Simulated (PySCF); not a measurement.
# How the numerical set-up moves the result for BeAl, part 2 of 3

PySCF 2.14.0; each run moves one setting of the base script, with the edits that it forces.

### Step 4. Jorge-dzp-dkh (X2C on)

Run 2 changes basis set: 6-31+g* → jorge-dzp-dkh; spin-free X2C: off → on.

File input.py:

```python
from pyscf import gto, scf
from pyscf.geomopt.geometric_solver import optimize

mol = gto.M(
    atom='Be 0 0 0; Al 0 0 2.155',
    basis='jorge-dzp-dkh',
    charge=0,
    spin=1,
    verbose=4,
)
mf = scf.UHF(mol)
mf = mf.sfx2c1e()
mf = mf.density_fit(auxbasis='def2-universal-jkfit')
mf.kernel()
mol_eq = optimize(mf, maxsteps=30)
print('optimised geometry (angstrom)')
print(mol_eq.tostring('raw'))
print('orbital energies (hartree):', [e[max(0, n-3):n+3].round(4) for e, n in zip(mf.mo_energy, mol.nelec)])
```

Launch:

```bash
> python input.py
```

The log of the run:

```text
[... 4 set-up lines left out, the same as in an earlier log ...]
[INPUT] num. electrons = 17
[... 8 set-up lines left out, the same as in an earlier log ...]
nuclear repulsion = 12.769009265819
number of shells = 19
number of NR pGTOs = 73
number of NR cGTOs = 39
basis = jorge-dzp-dkh
ecp = {}
[... 1 set-up line left out, the same as in an earlier log ...]
******** <class 'pyscf.df.df_jk.DFsfX2C1eUHF'> ********
method = DFsfX2C1eUHF
[... 11 set-up lines left out, the same as in an earlier log ...]
number electrons alpha = 9  beta = 8
[... 1 set-up line left out, the same as in an earlier log ...]
******** <class 'pyscf.x2c.sfx2c1e.SpinFreeX2CHelper'> ********
approx = 1e
xuncontract = 1
[... 3 set-up lines left out, the same as in an earlier log ...]
init E= -257.024956815267

[... the frontier-level lines of each cycle are left out ...]

cycle= 1 E= -256.84990474972  delta_E= 0.175  |g|= 0.082  |ddm|= 0.796
cycle= 2 E= -256.863795385172  delta_E= -0.0139  |g|= 0.0326  |ddm|= 0.211
cycle= 3 E= -256.865799997835  delta_E= -0.002  |g|= 0.0146  |ddm|= 0.102
cycle= 4 E= -256.866654491095  delta_E= -0.000854  |g|= 0.00681  |ddm|= 0.0696
cycle= 5 E= -256.86694693609  delta_E= -0.000292  |g|= 0.005  |ddm|= 0.0342
cycle= 6 E= -256.867243803037  delta_E= -0.000297  |g|= 0.00307  |ddm|= 0.0469
cycle= 7 E= -256.867391261308  delta_E= -0.000147  |g|= 0.00249  |ddm|= 0.0358
cycle= 8 E= -256.867386419207  delta_E= 4.84e-06  |g|= 0.00245  |ddm|= 0.00108
cycle= 9 E= -256.867325950376  delta_E= 6.05e-05  |g|= 0.00139  |ddm|= 0.0236
cycle= 10 E= -256.867323035442  delta_E= 2.91e-06  |g|= 0.000583  |ddm|= 0.0192
cycle= 11 E= -256.867325168767  delta_E= -2.13e-06  |g|= 0.000249  |ddm|= 0.00572
cycle= 12 E= -256.867325555272  delta_E= -3.87e-07  |g|= 7.85e-05  |ddm|= 0.00225
cycle= 13 E= -256.867325578949  delta_E= -2.37e-08  |g|= 1.44e-05  |ddm|= 0.000708
cycle= 14 E= -256.867325579756  delta_E= -8.06e-10  |g|= 4.17e-06  |ddm|= 0.000126
Extra cycle  E= -256.867325579795  delta_E= -3.94e-11  |g|= 2.09e-06  |ddm|= 2.06e-05
converged SCF energy = -256.867325579795  <S^2> = 0.76328197  2S+1 = 2.0132382
Create scanner for <class 'pyscf.df.grad.uhf.Gradients'>
Create scanner for <class 'pyscf.df.df_jk.DFsfX2C1eUHF'>
input.py

Current date and time:

#|     Arguments passed to driver run_optimizer():      |#
logIni                    <dir>
maxiter                   30
----------------------------------------------------------
Custom engine selected.
Bonds will be generated from interatomic distances less than 1.20 times sum of covalent radii
6 internal coordinates being used (instead of 6 Cartesians)
Internal coordinate system (atoms numbered from 1):
Distance 1-2
Translation-X 1-2
Translation-Y 1-2
Translation-Z 1-2
Rotation-A 1-2
Rotation-B 1-2
Rotation-C 1-2
> ===== Optimization Info: ====
> Job type: Energy minimization
> Maximum number of optimization cycles: 30
> Initial / maximum trust radius (Angstrom): 0.100 / 0.300
> Convergence Criteria:
> Will converge when all 5 criteria are reached:
>  |Delta-E| < 1.00e-06
>  RMS-Grad  < 3.00e-04
>  Max-Grad  < 4.50e-04
>  RMS-Disp  < 1.20e-03
>  Max-Disp  < 1.80e-03
> === End Optimization Info ===

Geometry optimization cycle 1
Cartesian coordinates (Angstrom)
 Atom        New coordinates             dX        dY        dZ
  Be   0.000000   0.000000   0.000000    0.000000  0.000000  0.000000
  Al   0.000000   0.000000   2.155000    0.000000  0.000000  0.000000

WARN: Mole.unit (angstrom) is changed to Bohr

New geometry
   1 Be     0.000000000000   0.000000000000   0.000000000000 AA    0.000000000000   0.000000000000   0.000000000000 Bohr
   2 Al     0.000000000000   0.000000000000   2.155000000000 AA    0.000000000000   0.000000000000   4.072359798438 Bohr

******** <class 'pyscf.scf.hf.DFsfX2C1eUHF_Scanner'> ********
method = DFsfX2C1eUHF_Scanner
initial guess = minao
damping factor = 0
level_shift factor = 0
DIIS = <class 'pyscf.scf.diis.CDIIS'>
diis_start_cycle = 1
diis_space = 8
diis_damp = 0
SCF conv_tol = 1e-09
SCF conv_tol_grad = None
SCF max_cycles = 50
direct_scf = False
number electrons alpha = 9  beta = 8

******** <class 'pyscf.x2c.sfx2c1e.SpinFreeX2CHelper'> ********
approx = 1e
xuncontract = 1
Set gradient conv threshold to 3.16228e-05
******** <class 'pyscf.df.df.DF'> ********
auxbasis = def2-universal-jkfit
init E= -256.867325579795
cycle= 1 E= -256.867325579807  delta_E= -1.14e-11  |g|= 1.16e-06  |ddm|= 9.81e-06
Extra cycle  E= -256.86732557981  delta_E= -3.64e-12  |g|= 6.74e-07  |ddm|= 5.35e-06
converged SCF energy = -256.86732557981  <S^2> = 0.76328219  2S+1 = 2.0132384

******** <class 'pyscf.grad.rhf.Gradients_Scanner'> for <class 'pyscf.scf.hf.DFsfX2C1eUHF_Scanner'> ********
unit = Eh/Bohr
--------------- DFsfX2C1eUHF_Scanner gradients ---------------
         x                y                z
0 Be    -0.0000000000     0.0000000000     0.0417094272
1 Al     0.0000000000    -0.0000000000    -0.0417094272
----------------------------------------------
cycle 1: E = -256.86732558  dE = -256.867  norm(grad) = 0.058986
Step    0 : Gradient = 4.171e-02/4.171e-02 (rms/max) Energy = -256.8673255798
Hessian Eigenvalues: 5.00000e-02 5.00000e-02 5.00000e-02 ... 5.00000e-02 5.00000e-02 1.04531e-01

Geometry optimization cycle 2
Cartesian coordinates (Angstrom)
 Atom        New coordinates             dX        dY        dZ
  Be   0.000000  -0.000000  -0.105575    0.000000 -0.000000 -0.105575
  Al  -0.000000   0.000000   2.260575   -0.000000  0.000000  0.105575
New geometry
   1 Be     0.000000000040  -0.000000000044  -0.105574888640 AA    0.000000000075  -0.000000000083  -0.199507625161 Bohr
   2 Al    -0.000000000041   0.000000000044   2.260574888640 AA   -0.000000000077   0.000000000083   4.271867423599 Bohr

******** <class 'pyscf.scf.hf.DFsfX2C1eUHF_Scanner'> ********
method = DFsfX2C1eUHF_Scanner
initial guess = minao
damping factor = 0
level_shift factor = 0
DIIS = <class 'pyscf.scf.diis.CDIIS'>
diis_start_cycle = 1
diis_space = 8
diis_damp = 0
SCF conv_tol = 1e-09
SCF conv_tol_grad = None
SCF max_cycles = 50
direct_scf = False
number electrons alpha = 9  beta = 8

******** <class 'pyscf.x2c.sfx2c1e.SpinFreeX2CHelper'> ********
approx = 1e
xuncontract = 1
Set gradient conv threshold to 3.16228e-05
******** <class 'pyscf.df.df.DF'> ********
auxbasis = def2-universal-jkfit
init E= -256.843274945197
cycle= 1 E= -256.876483519512  delta_E= -0.0332  |g|= 0.0136  |ddm|= 0.113
cycle= 2 E= -256.876933716546  delta_E= -0.00045  |g|= 0.00593  |ddm|= 0.0355
cycle= 3 E= -256.877088345529  delta_E= -0.000155  |g|= 0.00422  |ddm|= 0.0219
cycle= 4 E= -256.877242611775  delta_E= -0.000154  |g|= 0.00327  |ddm|= 0.025
cycle= 5 E= -256.87740768841  delta_E= -0.000165  |g|= 0.00261  |ddm|= 0.0332
cycle= 6 E= -256.877496543895  delta_E= -8.89e-05  |g|= 0.00269  |ddm|= 0.0201
cycle= 7 E= -256.877471692281  delta_E= 2.49e-05  |g|= 0.00243  |ddm|= 0.00607
cycle= 8 E= -256.877415747967  delta_E= 5.59e-05  |g|= 0.000666  |ddm|= 0.0392
cycle= 9 E= -256.877416742937  delta_E= -9.95e-07  |g|= 0.0002  |ddm|= 0.0113
cycle= 10 E= -256.8774168701  delta_E= -1.27e-07  |g|= 9.32e-05  |ddm|= 0.00103
cycle= 11 E= -256.877416911082  delta_E= -4.1e-08  |g|= 4.87e-05  |ddm|= 0.000469
cycle= 12 E= -256.877416926756  delta_E= -1.57e-08  |g|= 1.77e-05  |ddm|= 0.00037
cycle= 13 E= -256.877416928631  delta_E= -1.88e-09  |g|= 5.11e-06  |ddm|= 0.000147
cycle= 14 E= -256.877416928744  delta_E= -1.13e-10  |g|= 1.59e-06  |ddm|= 5.12e-05
Extra cycle  E= -256.877416928752  delta_E= -8.24e-12  |g|= 1.05e-06  |ddm|= 6.88e-06
converged SCF energy = -256.877416928752  <S^2> = 0.76282585  2S+1 = 2.012785

******** <class 'pyscf.grad.rhf.Gradients_Scanner'> for <class 'pyscf.scf.hf.DFsfX2C1eUHF_Scanner'> ********
unit = Eh/Bohr
--------------- DFsfX2C1eUHF_Scanner gradients ---------------
         x                y                z
0 Be    -0.0000000000     0.0000000000     0.0130612596
1 Al     0.0000000000    -0.0000000000    -0.0130612596
----------------------------------------------
cycle 2: E = -256.877416929  dE = -0.0100913  norm(grad) = 0.0184714
Step    1 : Displace = 1.056e-01/1.056e-01 (rms/max) Trust = 1.000e-01 (=) Grad = 1.306e-02/1.306e-02 (rms/max) E (change) = -256.8774169288 (-1.009e-02) Quality = 1.213
Hessian Eigenvalues: 5.00000e-02 5.00000e-02 5.00000e-02 ... 5.00000e-02 5.00000e-02 7.17972e-02

Geometry optimization cycle 3
Cartesian coordinates (Angstrom)
 Atom        New coordinates             dX        dY        dZ
  Be   0.000000  -0.000000  -0.153709    0.000000 -0.000000 -0.048134
  Al  -0.000000   0.000000   2.308709   -0.000000  0.000000  0.048134
New geometry
   1 Be     0.000000000058  -0.000000000153  -0.153708544263 AA    0.000000000109  -0.000000000289  -0.290467051664 Bohr
   2 Al    -0.000000000059   0.000000000153   2.308708544264 AA   -0.000000000111   0.000000000289   4.362826850102 Bohr

******** <class 'pyscf.scf.hf.DFsfX2C1eUHF_Scanner'> ********
method = DFsfX2C1eUHF_Scanner
initial guess = minao
damping factor = 0
level_shift factor = 0
DIIS = <class 'pyscf.scf.diis.CDIIS'>
diis_start_cycle = 1
diis_space = 8
diis_damp = 0
SCF conv_tol = 1e-09
SCF conv_tol_grad = None
SCF max_cycles = 50
direct_scf = False
number electrons alpha = 9  beta = 8

******** <class 'pyscf.x2c.sfx2c1e.SpinFreeX2CHelper'> ********
approx = 1e
xuncontract = 1
Set gradient conv threshold to 3.16228e-05
******** <class 'pyscf.df.df.DF'> ********
auxbasis = def2-universal-jkfit
init E= -256.864891112903
cycle= 1 E= -256.878941148534  delta_E= -0.0141  |g|= 0.00588  |ddm|= 0.0446
cycle= 2 E= -256.879043987487  delta_E= -0.000103  |g|= 0.00307  |ddm|= 0.0162
cycle= 3 E= -256.879092541098  delta_E= -4.86e-05  |g|= 0.00238  |ddm|= 0.0113
cycle= 4 E= -256.879153009015  delta_E= -6.05e-05  |g|= 0.00182  |ddm|= 0.0168
cycle= 5 E= -256.879213975262  delta_E= -6.1e-05  |g|= 0.00151  |ddm|= 0.0224
cycle= 6 E= -256.879228537843  delta_E= -1.46e-05  |g|= 0.00161  |ddm|= 0.00526
cycle= 7 E= -256.879205754864  delta_E= 2.28e-05  |g|= 0.00106  |ddm|= 0.0123
cycle= 8 E= -256.879196102321  delta_E= 9.65e-06  |g|= 0.000207  |ddm|= 0.0196
cycle= 9 E= -256.879196187221  delta_E= -8.49e-08  |g|= 0.000103  |ddm|= 0.00176
cycle= 10 E= -256.879196233235  delta_E= -4.6e-08  |g|= 5.69e-05  |ddm|= 0.000503
cycle= 11 E= -256.879196252263  delta_E= -1.9e-08  |g|= 2.65e-05  |ddm|= 0.000318
cycle= 12 E= -256.879196257359  delta_E= -5.1e-09  |g|= 8.57e-06  |ddm|= 0.000239
cycle= 13 E= -256.879196257783  delta_E= -4.23e-10  |g|= 1.84e-06  |ddm|= 8.71e-05
Extra cycle  E= -256.879196257792  delta_E= -9.04e-12  |g|= 1.06e-06  |ddm|= 7.15e-06
converged SCF energy = -256.879196257792  <S^2> = 0.76405962  2S+1 = 2.0140105

******** <class 'pyscf.grad.rhf.Gradients_Scanner'> for <class 'pyscf.scf.hf.DFsfX2C1eUHF_Scanner'> ********
unit = Eh/Bohr
--------------- DFsfX2C1eUHF_Scanner gradients ---------------
         x                y                z
0 Be    -0.0000000000     0.0000000000     0.0070493683
1 Al     0.0000000000    -0.0000000000    -0.0070493683
----------------------------------------------
cycle 3: E = -256.879196258  dE = -0.00177933  norm(grad) = 0.00996931
Step    2 : Displace = 4.813e-02/4.813e-02 (rms/max) Trust = 1.414e-01 (+) Grad = 7.049e-03/7.049e-03 (rms/max) E (change) = -256.8791962578 (-1.779e-03) Quality = 1.498
Hessian Eigenvalues: 3.30471e-02 5.00000e-02 5.00000e-02 ... 5.00000e-02 5.00000e-02 5.00000e-02

Geometry optimization cycle 4
Cartesian coordinates (Angstrom)
 Atom        New coordinates             dX        dY        dZ
  Be   0.000000  -0.000000  -0.210149    0.000000  0.000000 -0.056440
  Al  -0.000000   0.000000   2.365149   -0.000000 -0.000000  0.056440
New geometry
   1 Be     0.000000000172  -0.000000000144  -0.210148663176 AA    0.000000000325  -0.000000000273  -0.397123418847 Bohr
   2 Al    -0.000000000173   0.000000000144   2.365148663177 AA   -0.000000000327   0.000000000272   4.469483217285 Bohr

******** <class 'pyscf.scf.hf.DFsfX2C1eUHF_Scanner'> ********
method = DFsfX2C1eUHF_Scanner
initial guess = minao
damping factor = 0
level_shift factor = 0
DIIS = <class 'pyscf.scf.diis.CDIIS'>
diis_start_cycle = 1
diis_space = 8
diis_damp = 0
SCF conv_tol = 1e-09
SCF conv_tol_grad = None
SCF max_cycles = 50
direct_scf = False
number electrons alpha = 9  beta = 8

******** <class 'pyscf.x2c.sfx2c1e.SpinFreeX2CHelper'> ********
approx = 1e
xuncontract = 1
Set gradient conv threshold to 3.16228e-05
******** <class 'pyscf.df.df.DF'> ********
auxbasis = def2-universal-jkfit
init E= -256.865489437991
cycle= 1 E= -256.879911625294  delta_E= -0.0144  |g|= 0.00647  |ddm|= 0.0482
cycle= 2 E= -256.880049342585  delta_E= -0.000138  |g|= 0.00361  |ddm|= 0.0185
cycle= 3 E= -256.88012169569  delta_E= -7.24e-05  |g|= 0.00278  |ddm|= 0.0138
[...]
0 -0.000000  0.009451
New geometry
   1 Be     0.000000011556   0.000000000693  -0.398574865947 AA    0.000000021838   0.000000001310  -0.753197336775 Bohr
   2 Al    -0.000000011560  -0.000000000694   2.553574865947 AA   -0.000000021846  -0.000000001311   4.825557135214 Bohr

******** <class 'pyscf.scf.hf.DFsfX2C1eUHF_Scanner'> ********
method = DFsfX2C1eUHF_Scanner
initial guess = minao
damping factor = 0
level_shift factor = 0
DIIS = <class 'pyscf.scf.diis.CDIIS'>
diis_start_cycle = 1
diis_space = 8
diis_damp = 0
SCF conv_tol = 1e-09
SCF conv_tol_grad = None
SCF max_cycles = 50
direct_scf = False
number electrons alpha = 9  beta = 8

******** <class 'pyscf.x2c.sfx2c1e.SpinFreeX2CHelper'> ********
approx = 1e
xuncontract = 1
Set gradient conv threshold to 3.16228e-05
******** <class 'pyscf.df.df.DF'> ********
auxbasis = def2-universal-jkfit
init E= -256.879838292246
cycle= 1 E= -256.880963507966  delta_E= -0.00113  |g|= 0.000642  |ddm|= 0.00628
cycle= 2 E= -256.880964971162  delta_E= -1.46e-06  |g|= 0.000345  |ddm|= 0.00185
cycle= 3 E= -256.880965682342  delta_E= -7.11e-07  |g|= 0.0002  |ddm|= 0.00154
cycle= 4 E= -256.880966048518  delta_E= -3.66e-07  |g|= 0.000107  |ddm|= 0.00145
cycle= 5 E= -256.880966168166  delta_E= -1.2e-07  |g|= 8.13e-05  |ddm|= 0.000881
cycle= 6 E= -256.88096621066  delta_E= -4.25e-08  |g|= 8.34e-05  |ddm|= 0.000299
cycle= 7 E= -256.88096616028  delta_E= 5.04e-08  |g|= 7.76e-05  |ddm|= 0.000353
cycle= 8 E= -256.880966068212  delta_E= 9.21e-08  |g|= 6.18e-05  |ddm|= 0.000848
cycle= 9 E= -256.880966031831  delta_E= 3.64e-08  |g|= 2.46e-05  |ddm|= 0.00108
cycle= 10 E= -256.880966031332  delta_E= 4.99e-10  |g|= 6.66e-06  |ddm|= 0.000438
Extra cycle  E= -256.880966031467  delta_E= -1.34e-10  |g|= 4.33e-06  |ddm|= 2.77e-05
converged SCF energy = -256.880966031467  <S^2> = 0.77316639  2S+1 = 2.0230338

******** <class 'pyscf.grad.rhf.Gradients_Scanner'> for <class 'pyscf.scf.hf.DFsfX2C1eUHF_Scanner'> ********
unit = Eh/Bohr
--------------- DFsfX2C1eUHF_Scanner gradients ---------------
         x                y                z
0 Be    -0.0000000000    -0.0000000000     0.0000095595
1 Al     0.0000000000     0.0000000000    -0.0000095595
----------------------------------------------
cycle 10: E = -256.880966031  dE = -8.8804e-07  norm(grad) = 1.35192e-05
Step    9 : Displace = 9.451e-03/9.451e-03 (rms/max) Trust = 3.000e-01 (=) Grad = 9.560e-06/9.560e-06 (rms/max) E (change) = -256.8809660315 (-8.880e-07) Quality = 1.215
Hessian Eigenvalues: 8.77618e-04 5.00000e-02 5.00000e-02 ... 5.00000e-02 5.00000e-02 5.00000e-02

Geometry optimization cycle 11
Cartesian coordinates (Angstrom)
 Atom        New coordinates             dX        dY        dZ
  Be   0.000000   0.000000  -0.401457    0.000000  0.000000 -0.002882
  Al  -0.000000  -0.000000   2.556457   -0.000000 -0.000000  0.002882
New geometry
   1 Be     0.000000013869   0.000000000898  -0.401456921437 AA    0.000000026208   0.000000001698  -0.758643632327 Bohr
   2 Al    -0.000000013872  -0.000000000899   2.556456921437 AA   -0.000000026214  -0.000000001698   4.831003430765 Bohr

******** <class 'pyscf.scf.hf.DFsfX2C1eUHF_Scanner'> ********
method = DFsfX2C1eUHF_Scanner
initial guess = minao
damping factor = 0
level_shift factor = 0
DIIS = <class 'pyscf.scf.diis.CDIIS'>
diis_start_cycle = 1
diis_space = 8
diis_damp = 0
SCF conv_tol = 1e-09
SCF conv_tol_grad = None
SCF max_cycles = 50
direct_scf = False
number electrons alpha = 9  beta = 8

******** <class 'pyscf.x2c.sfx2c1e.SpinFreeX2CHelper'> ********
approx = 1e
xuncontract = 1
Set gradient conv threshold to 3.16228e-05
******** <class 'pyscf.df.df.DF'> ********
auxbasis = def2-universal-jkfit
init E= -256.880630720295
cycle= 1 E= -256.880965866902  delta_E= -0.000335  |g|= 0.000193  |ddm|= 0.0019
cycle= 2 E= -256.880965998656  delta_E= -1.32e-07  |g|= 0.000103  |ddm|= 0.000555
cycle= 3 E= -256.880966062911  delta_E= -6.43e-08  |g|= 6.03e-05  |ddm|= 0.000465
cycle= 4 E= -256.880966095983  delta_E= -3.31e-08  |g|= 3.36e-05  |ddm|= 0.000432
cycle= 5 E= -256.880966107741  delta_E= -1.18e-08  |g|= 2.66e-05  |ddm|= 0.000269
cycle= 6 E= -256.880966111966  delta_E= -4.23e-09  |g|= 2.73e-05  |ddm|= 9.02e-05
cycle= 7 E= -256.880966105257  delta_E= 6.71e-09  |g|= 2.49e-05  |ddm|= 0.000146
cycle= 8 E= -256.880966095856  delta_E= 9.4e-09  |g|= 1.95e-05  |ddm|= 0.000279
cycle= 9 E= -256.880966092466  delta_E= 3.39e-09  |g|= 7.35e-06  |ddm|= 0.000351
cycle= 10 E= -256.880966092452  delta_E= 1.4e-11  |g|= 2.03e-06  |ddm|= 0.000128
Extra cycle  E= -256.880966092464  delta_E= -1.25e-11  |g|= 1.31e-06  |ddm|= 8.43e-06
converged SCF energy = -256.880966092464  <S^2> = 0.77325755  2S+1 = 2.0231239

******** <class 'pyscf.grad.rhf.Gradients_Scanner'> for <class 'pyscf.scf.hf.DFsfX2C1eUHF_Scanner'> ********
unit = Eh/Bohr
--------------- DFsfX2C1eUHF_Scanner gradients ---------------
         x                y                z
0 Be    -0.0000000000    -0.0000000000     0.0000014010
1 Al     0.0000000000     0.0000000000    -0.0000014010
----------------------------------------------
cycle 11: E = -256.880966092  dE = -6.09974e-08  norm(grad) = 1.98128e-06
Step   10 : Displace = 2.882e-03/2.882e-03 (rms/max) Trust = 3.000e-01 (=) Grad = 1.401e-06/1.401e-06 (rms/max) E (change) = -256.8809660925 (-6.100e-08) Quality = 1.172
Hessian Eigenvalues: 7.49001e-04 5.00000e-02 5.00000e-02 ... 5.00000e-02 5.00000e-02 5.00000e-02

Geometry optimization cycle 12
Cartesian coordinates (Angstrom)
 Atom        New coordinates             dX        dY        dZ
  Be   0.000000   0.000000  -0.401952    0.000000  0.000000 -0.000495
  Al  -0.000000  -0.000000   2.556952   -0.000000 -0.000000  0.000495
New geometry
   1 Be     0.000000015914   0.000000001128  -0.401951822615 AA    0.000000030072   0.000000002132  -0.759578860012 Bohr
   2 Al    -0.000000015917  -0.000000001128   2.556951822615 AA   -0.000000030078  -0.000000002133   4.831938658451 Bohr

******** <class 'pyscf.scf.hf.DFsfX2C1eUHF_Scanner'> ********
method = DFsfX2C1eUHF_Scanner
initial guess = minao
damping factor = 0
level_shift factor = 0
DIIS = <class 'pyscf.scf.diis.CDIIS'>
diis_start_cycle = 1
diis_space = 8
diis_damp = 0
SCF conv_tol = 1e-09
SCF conv_tol_grad = None
SCF max_cycles = 50
direct_scf = False
number electrons alpha = 9  beta = 8

******** <class 'pyscf.x2c.sfx2c1e.SpinFreeX2CHelper'> ********
approx = 1e
xuncontract = 1
Set gradient conv threshold to 3.16228e-05
******** <class 'pyscf.df.df.DF'> ********
auxbasis = def2-universal-jkfit
init E= -256.880908902367
cycle= 1 E= -256.880966087366  delta_E= -5.72e-05  |g|= 3.3e-05  |ddm|= 0.000326
cycle= 2 E= -256.880966091229  delta_E= -3.86e-09  |g|= 1.78e-05  |ddm|= 9.52e-05
cycle= 3 E= -256.880966093125  delta_E= -1.9e-09  |g|= 1.04e-05  |ddm|= 8e-05
cycle= 4 E= -256.880966094111  delta_E= -9.87e-10  |g|= 5.96e-06  |ddm|= 7.42e-05
Extra cycle  E= -256.880966094286  delta_E= -1.74e-10  |g|= 5.33e-06  |ddm|= 1.85e-05
converged SCF energy = -256.880966094286  <S^2> = 0.77324707  2S+1 = 2.0231135

******** <class 'pyscf.grad.rhf.Gradients_Scanner'> for <class 'pyscf.scf.hf.DFsfX2C1eUHF_Scanner'> ********
unit = Eh/Bohr
--------------- DFsfX2C1eUHF_Scanner gradients ---------------
         x                y                z
0 Be    -0.0000000000    -0.0000000000    -0.0000006404
1 Al     0.0000000000     0.0000000000     0.0000006404
----------------------------------------------
cycle 12: E = -256.880966094  dE = -1.82143e-09  norm(grad) = 9.05715e-07
Step   11 : Displace = 4.949e-04/4.949e-04 (rms/max) Trust = 3.000e-01 (=) Grad = 6.404e-07/6.404e-07 (rms/max) E (change) = -256.8809660943 (-1.821e-09) Quality = 1.390
Hessian Eigenvalues: 7.49001e-04 5.00000e-02 5.00000e-02 ... 5.00000e-02 5.00000e-02 5.00000e-02
Converged! =D

    #| If this code has benefited your research, please support us by citing: |#
    #| Wang, L.-P.; Song, C.C. (2016) "Geometry optimization made simple with |#
    #| translation and rotation coordinates", J. Chem, Phys. 144, 214108.     |#
    #|                                     |#
optimised geometry (angstrom)
Be          0.00000002        0.00000000       -0.40195182
Al         -0.00000002       -0.00000000        2.55695182
orbital energies (hartree): [array([-0.5009, -0.2732, -0.2372, -0.0017,  0.0087,  0.0666]), array([-3.2005, -0.445 , -0.2549,  0.0069,  0.01  ,  0.0348])]
```

Wall time 3.2 s (1 thread, shared host).

Result: at the starting geometry E(SCF) = -256.867326 Eh, 14 cycles, ⟨S²⟩ = 0.763, optimised bond 2.959 Å in 12 steps; the optimisation lowers the energy by 0.371 eV.

Relaxation path:

| step | energy from step 1 (hartree) |
| --- | --- |
| 1 | 0.000000 |
| 2 | -0.010091 |
| 3 | -0.011871 |
| 4 | -0.012924 |
| 5 | -0.013353 |
| 6 | -0.013542 |
| 7 | -0.013611 |
| 8 | -0.013634 |
| 9 | -0.013640 |
| 10 | -0.013640 |
| 11 | -0.013641 |
| 12 | -0.013641 |

The bond:

| bond | before (Å) | after (Å) | change (Å) |
| --- | --- | --- | --- |
| Be1–Al2 | 2.155 | 2.959 | +0.804 |

(Continued in part 3 of 3.)
